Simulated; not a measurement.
Task: vertical energies of changing the electron count of CH6BFSSi, SMILES CSB(F)[SiH3], with the program's Python interface. Give the script and its output. Settings (for the species named): Hartree-Fock, def2-SVPD basis, multiplicity 1.

```csv
atom,x (Å),y (Å),z (Å)
C,-1.7161,-0.5850,0.8016
S,-0.1670,-0.5593,1.6537
B,0.8176,-0.6403,0.0522
F,1.2759,-1.9131,-0.5022
Si,1.4195,0.9849,-0.8293
H,-1.8863,-1.4489,0.1857
H,-1.8106,0.3538,0.1359
H,-2.5406,-0.4781,1.5347
H,0.9365,2.1677,-0.0049
H,2.8881,1.0275,-0.8570
H,0.8484,1.0337,-2.1498
```

The script, `run_ip.py`:
```python
'''Removing and adding an electron on CH6BFSSi at fixed geometry.'''

import dft as az


def total_energy(molecule, charge=0, unpaired=0):
    calc = (
        molecule.calculation()
        .basis(gaussian='def2-SVPD')
        .functional('hf')
    )
    if charge:
        calc = calc.charge(charge)
    if unpaired:
        calc = calc.spin('collinear', total=unpaired)
    return calc.run().report['free_energy_ev']

geometry_ang = [
    ('C', (-1.7161, -0.585, 0.8016)),
    ('S', (-0.167, -0.5593, 1.6537)),
    ('B', (0.8176, -0.6403, 0.0522)),
    ('F', (1.2759, -1.9131, -0.5022)),
    ('Si', (1.4195, 0.9849, -0.8293)),
    ('H', (-1.8863, -1.4489, 0.1857)),
    ('H', (-1.8106, 0.3538, 0.1359)),
    ('H', (-2.5406, -0.4781, 1.5347)),
    ('H', (0.9365, 2.1677, -0.0049)),
    ('H', (2.8881, 1.0275, -0.857)),
    ('H', (0.8484, 1.0337, -2.1498)),
]
mol = az.Crystal.molecule()
for symbol, xyz in geometry_ang:
    mol = mol.atom(symbol, xyz)

# delta-SCF style differences, no relaxation
parent = total_energy(mol, 0, 0)
cation = total_energy(mol, 1, 1)
print(f'E(N)   = {parent:.5f} eV')
print(f'E(N-1) = {cation:.5f} eV  (1 unpaired)')
print(f'vertical ionisation energy {cation - parent:.3f} eV')
anion = total_energy(mol, -1, 1)
print(f'E(N+1) = {anion:.5f} eV  (1 unpaired)')
print(f'vertical electron affinity {parent - anion:.3f} eV' + ('' if anion < parent else ' (unbound in this basis)'))
print(f'fundamental gap IP - EA = {cation + anion - 2 * parent:.3f} eV')
```

Running `python run_ip.py` prints:
```text
E(N)   = -23174.26339 eV
E(N-1) = -23166.06234 eV  (1 unpaired)
vertical ionisation energy 8.201 eV
E(N+1) = -23174.23125 eV  (1 unpaired)
vertical electron affinity -0.032 eV (unbound in this basis)
fundamental gap IP - EA = 8.233 eV
```

At this unrelaxed geometry removing an electron costs 8.20 eV and an added one is unbound in this basis (by 0.03 eV).

Caveats:
- Total energies depend on the basis set; only differences at equal settings carry meaning.
- The geometry is a force-field or estimated start, not a minimum of this method, and the basis set is short of its limit. All parts are taken at fixed geometry, without zero-point energy. At an unrelaxed start these energies can be a whole eV from those at the minimum, and a small affinity can change sign.
- Hartree-Fock leaves correlation out, so bond, atomisation and ionisation energies come out well too low.
- A negative electron affinity means that the anion is unbound here; its size hangs on the basis and tends to about zero as the basis grows, and so does its part in any gap built on it.
- Finished in 9.9 s on 1 thread of AMD EPYC 9R45 96-Core Processor (Zen 5), on a shared host, peak memory 0.56 GiB.
